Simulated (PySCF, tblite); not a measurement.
# CH₈FGe₂N: a rotation path, then NMR shifts on frames

Aim: move CH₈FGe₂N (`F[CH2][GeH2][NH][GeH3]`) away from its starting geometry and see how NMR shifts follow the geometry.

The runs use tblite 0.8.0 and PySCF 2.14.0, with density-fitted response routines of our own; the level of theory stands in each step. All values are computed, except where a source is named. Atoms are numbered from 0 throughout.

**1. Starting geometry**

13 atoms, charge 0, multiplicity 1; geometry from: GFN2-xTB.

Bonds of the start (Å): F0–C1 1.39, C1–Ge2 1.99, Ge2–N3 1.81, N3–Ge4 1.84, C1–H5 1.09, C1–H6 1.09, Ge2–H7 1.51, Ge2–H8 1.51, N3–H9 1.01, Ge4–H10 1.49, Ge4–H11 1.50, Ge4–H12 1.49.

**2. A band between two rotamers with GFN2-xTB**

What the job is given:

```
{"job": {"kind": "neb", "xc": "GFN2-xTB", "basis": "xTB", "atoms": [1, 2, 3, 4], "turn": 120}, "charge": 0, "multiplicity": 1}
F      0.500440    -1.336347     1.181124
C      1.531228    -0.903887     0.362391
Ge     1.094759     0.940857    -0.228323
N     -0.649969     0.844221    -0.687885
Ge    -1.920909    -0.267159     0.034651
H      2.452150    -0.980052     0.944642
H      1.576459    -1.604178    -0.475419
H      1.363537     1.930671     0.886487
H      1.900096     1.344916    -1.438250
H     -1.026383     1.660578    -1.143738
H     -1.665524    -1.654826    -0.455371
H     -3.217891     0.242953    -0.524925
H     -1.942382    -0.217260     1.526888
```

Method: GFN2-xTB climbing-image nudged elastic band, gas phase.

Launch:

```
$ OMP_NUM_THREADS=1 python probes_run.py task.json out
```

This one command runs all jobs of the session in turn.

Standard output:

```text
image   E - E0 / eV
  0      -0.0000
  1       0.0297
  2       0.0710
  3       0.0656
  4       0.0975
  5       0.1204
  6       0.1233
  7       0.1085
  8       0.0643
```

The final band, with the dihedral C1–Ge2–N3–Ge4:

```
image  dihedral (°)  energy (eV)  energy (kcal/mol)
    0            30        0.000                0.0
    1            53        0.030                0.7
    2            65        0.071                1.6
    3            74        0.066                1.5
    4            96        0.098                2.2
    5           119        0.120                2.8
    6           145        0.123                2.8
    7           173        0.108                2.5
    8           193        0.064                1.5
```

**3. NMR shieldings: image 0, PBE0/pcSseg-1**

What the job is given:

```
{"job": {"kind": "nmr", "xc": "PBE0", "basis": "pcSseg-1", "pop": false}, "charge": 0, "multiplicity": 1}
F      0.500400    -1.336300     1.181100
C      1.531200    -0.903900     0.362400
Ge     1.094800     0.940900    -0.228300
N     -0.650000     0.844200    -0.687900
Ge    -1.920900    -0.267200     0.034700
H      2.452200    -0.980100     0.944600
H      1.576500    -1.604200    -0.475400
H      1.363500     1.930700     0.886500
H      1.900100     1.344900    -1.438200
H     -1.026400     1.660600    -1.143700
H     -1.665500    -1.654800    -0.455400
H     -3.217900     0.243000    -0.524900
H     -1.942400    -0.217300     1.526900
```

Level: GIAO PBE0/pcSseg-1 NMR shielding, non-relativistic, gas phase.

Standard output:

```text
coarse grid: 50208 points
cycle   1  E = -4350.1815838847  dE = -1.019e+00  |g| = 1.301e+00  |ddm| = 3.373e+00
cycle   2  E = -4350.0555621970  dE =  1.260e-01  |g| = 1.475e+00  |ddm| = 1.357e+00
cycle   3  E = -4350.3009946488  dE = -2.454e-01  |g| = 2.490e-01  |ddm| = 9.782e-01
cycle   4  E = -4350.3123482973  dE = -1.135e-02  |g| = 8.306e-02  |ddm| = 2.230e-01
cycle   5  E = -4350.3133966946  dE = -1.048e-03  |g| = 1.224e-02  |ddm| = 6.532e-02
cycle   6  E = -4350.3134204800  dE = -2.379e-05  |g| = 4.886e-03  |ddm| = 1.090e-02
cycle   7  E = -4350.3134237365  dE = -3.257e-06  |g| = 7.500e-04  |ddm| = 3.005e-03
final grid: 102856 points
cycle   8  E = -4350.3134158777  dE = -6.062e-09  |g| = 9.218e-04  |ddm| = 1.460e-03
cycle   9  E = -4350.3134157226  dE =  1.551e-07  |g| = 1.347e-03  |ddm| = 1.425e-03
cycle  10  E = -4350.3134160372  dE = -3.146e-07  |g| = 1.035e-04  |ddm| = 8.175e-04
cycle  11  E = -4350.3134160395  dE = -2.334e-09  |g| = 2.767e-05  |ddm| = 1.081e-04
cycle  12  E = -4350.3134160396  dE = -1.328e-10  |g| = 4.564e-06  |ddm| = 2.166e-05
converged SCF energy = -4350.3134160396

GIAO shielding tensors (ppm)
atom      isotropic    diamagn.    paramagn.     s11        s22        s33       span
  0 F      464.402     476.710     -12.308    386.110    484.045    523.050    136.939
  1 C      104.961     245.311    -140.350     50.954     85.847    178.083    127.129
  2 Ge    1420.038    2755.254   -1335.216   1306.881   1382.041   1571.192    264.310
  3 N      292.967     328.032     -35.065    256.265    278.891    343.745     87.480
  4 Ge    1459.578    2755.704   -1296.126   1329.373   1417.656   1631.706    302.333
  5 H       26.379      28.113      -1.734     21.420     26.085     31.633     10.214
  6 H       26.255      29.208      -2.953     20.991     26.022     31.751     10.761
  7 H       26.590      28.819      -2.229     19.616     21.472     38.684     19.068
  8 H       26.948      28.677      -1.729     19.980     21.808     39.057     19.077
  9 H       32.959      32.684       0.275     20.697     29.983     48.196     27.499
 10 H       27.214      29.815      -2.601     20.376     23.129     38.138     17.762
 11 H       27.324      28.810      -1.486     20.152     22.715     39.105     18.954
 12 H       27.162      29.551      -2.389     20.416     22.990     38.079     17.663
```

Run time: 27 s. Hardware: 1 thread of Arm Neoverse V1, shared host; peak memory 0.76 GiB.

The references, computed at this level on geometries of the same kind, shield at (ppm): 1H TMS 31.72, 13C TMS 186.9, 19F CFCl3 170.9, 15N NH3 267.7, 73Ge GeMe4 1331. Their shielding less the atom's gives the shift. The references are single molecules in the gas phase, so shifts against H2O, NH3, PH3, H3PO4 or CFCl3 are not on the usual liquid scales and can be off by tens of ppm. Each atom is listed at this fixed geometry, with no averaging over motion; a spectrum would average atoms that exchange fast.

```
atoms                                environment  σ (ppm)  δ (ppm)
   C1                 sp3 CH2 bonded to F and Ge    105.0     82.0
   H6  hydrogen on an sp3 CH2 bonded to F and Ge    26.25     5.46
   H5  hydrogen on an sp3 CH2 bonded to F and Ge    26.38     5.34
   H7     hydrogen on a germanium bonded to C, N    26.59     5.13
   H8     hydrogen on a germanium bonded to C, N    26.95     4.77
  H12        hydrogen on a germanium bonded to N    27.16     4.56
  H10        hydrogen on a germanium bonded to N    27.21     4.50
  H11        hydrogen on a germanium bonded to N    27.32     4.39
   H9      hydrogen on a nitrogen bonded to 2 Ge    32.96    -1.24
   F0                  fluorine on an sp3 carbon    464.4   -293.5
  Ge2              germanium bonded to C, N, 2 H     1420      -89
  Ge4                 germanium bonded to N, 3 H     1460     -129
   N3                 nitrogen bonded to 2 Ge, H    293.0    -25.2
```

Orbitals, density, ELF and potential are computed afterwards from the orbital file.

Frontier orbitals at PBE0/pcSseg-1, with the share of their density that lies nearest to each atom:

```
orbital  energy (eV)                              lies on
   HOMO        -6.91  N3 63 %; H7, H9, H12 about 8 % each
   LUMO         0.42           H9 17 %; N3 12 %; Ge2 11 %
```

ELF in a plane through or near 6 of the atoms.

Ten even steps from '0' (0.00) to '9' (1.00):
```
0000000000000000000000000000
0000000000000000000000000000
0000000000000000000000000000
0000000023210000330000000000
0000000267630004895000000000
0000001478742117997000000000
0000000366121467983005730000
0000000132463584461169993000
0000000022463583672499997000
0000000025311356722299998100
0000002347883002156549997000
0000038982352000236326762000
0000069994254420332221100000
0000039985357750377410000000
0000002420147640055300000000
0000000000034310011000000000
0000000000001000000000000000
0000000000000000000000000000
0000000000000000000000000000
0000000000000000000000000000
```
The map spans 11.7 Å across and 9.1 Å up, centred on the molecule. Atoms in the plane (x, y in Å): C1 (-1.6, -0.9), Ge2 (-1.1, 1.0), N3 (0.7, 1.0), Ge4 (1.9, -0.3), H9 (1.1, 1.9), H11 (3.3, 0.3).

On the surface of density 0.002 e/bohr³ the electrostatic potential runs from -0.96 V near N3 to 1.42 V near H9.

**4. NMR shieldings: image 3, PBE0/pcSseg-1**

What the job is given:

```
{"job": {"kind": "nmr", "xc": "PBE0", "basis": "pcSseg-1", "pop": false}, "charge": 0, "multiplicity": 1}
F      0.964700    -1.899800     0.564300
C      1.856100    -0.989700     0.033600
Ge     0.973000     0.807500     0.011600
N     -0.705100     0.764200    -0.673700
Ge    -2.159800     0.081600     0.194400
H      2.742100    -1.003900     0.672400
H      2.128600    -1.354200    -0.960400
H      0.840100     1.306300     1.417800
H      1.778700     1.757200    -0.837000
H     -0.755900     0.709900    -1.679800
H     -1.949900    -1.305300     0.715200
H     -3.272400     0.115500    -0.808000
H     -2.444600     1.011100     1.332000
```

With the program's defaults for keys left out, this is: GIAO PBE0/pcSseg-1 NMR shielding, non-relativistic, gas phase.

Standard output:

```text
coarse grid: 50208 points
cycle   1  E = -4350.1798578885  dE = -1.033e+00  |g| = 1.304e+00  |ddm| = 3.378e+00
cycle   2  E = -4350.0499925002  dE =  1.299e-01  |g| = 1.486e+00  |ddm| = 1.361e+00
cycle   3  E = -4350.2997034021  dE = -2.497e-01  |g| = 2.570e-01  |ddm| = 9.828e-01
cycle   4  E = -4350.3120078165  dE = -1.230e-02  |g| = 8.627e-02  |ddm| = 2.315e-01
cycle   5  E = -4350.3131859668  dE = -1.178e-03  |g| = 1.256e-02  |ddm| = 6.881e-02
cycle   6  E = -4350.3132115023  dE = -2.554e-05  |g| = 4.990e-03  |ddm| = 1.134e-02
cycle   7  E = -4350.3132148061  dE = -3.304e-06  |g| = 7.583e-04  |ddm| = 2.954e-03
final grid: 102856 points
cycle   8  E = -4350.3131279493  dE = -5.263e-09  |g| = 9.319e-04  |ddm| = 1.819e-03
cycle   9  E = -4350.3131278012  dE =  1.480e-07  |g| = 1.333e-03  |ddm| = 1.470e-03
cycle  10  E = -4350.3131281183  dE = -3.170e-07  |g| = 1.099e-04  |ddm| = 8.340e-04
cycle  11  E = -4350.3131281210  dE = -2.718e-09  |g| = 3.073e-05  |ddm| = 1.200e-04
cycle  12  E = -4350.3131281212  dE = -1.901e-10  |g| = 4.981e-06  |ddm| = 2.442e-05
converged SCF energy = -4350.3131281212

GIAO shielding tensors (ppm)
atom      isotropic    diamagn.    paramagn.     s11        s22        s33       span
  0 F      467.363     476.220      -8.858    412.822    486.555    502.710     89.888
  1 C      101.584     245.651    -144.067     49.616     85.576    169.559    119.943
  2 Ge    1414.212    2755.607   -1341.396   1266.197   1408.949   1567.489    301.291
  3 N      284.688     328.870     -44.182    261.868    268.570    323.627     61.759
  4 Ge    1461.132    2755.805   -1294.673   1311.911   1416.494   1654.990    343.078
  5 H       26.654      28.286      -1.633     21.859     26.795     31.308      9.449
  6 H       26.607      29.065      -2.458     21.429     26.743     31.648     10.218
  7 H       27.138      29.650      -2.512     20.276     23.063     38.074     17.799
  8 H       26.996      28.747      -1.751     20.049     21.949     38.990     18.941
  9 H       32.589      33.901      -1.312     21.219     29.617     46.932     25.713
 10 H       26.967      29.439      -2.471     18.730     23.990     38.182     19.452
 11 H       27.198      28.669      -1.471     20.250     22.477     38.867     18.617
 12 H       27.262      29.096      -1.835     20.178     23.014     38.594     18.416
```

Run time: 20 s. Hardware: 1 thread of Arm Neoverse V1, shared host; peak memory 0.9 GiB.

Key values: δ C1 85.3, F0 -296.4, Ge2 -83, Ge4 -130, H6 5.11, H5 5.06 ppm.

(Continued in part 2 of 2.)
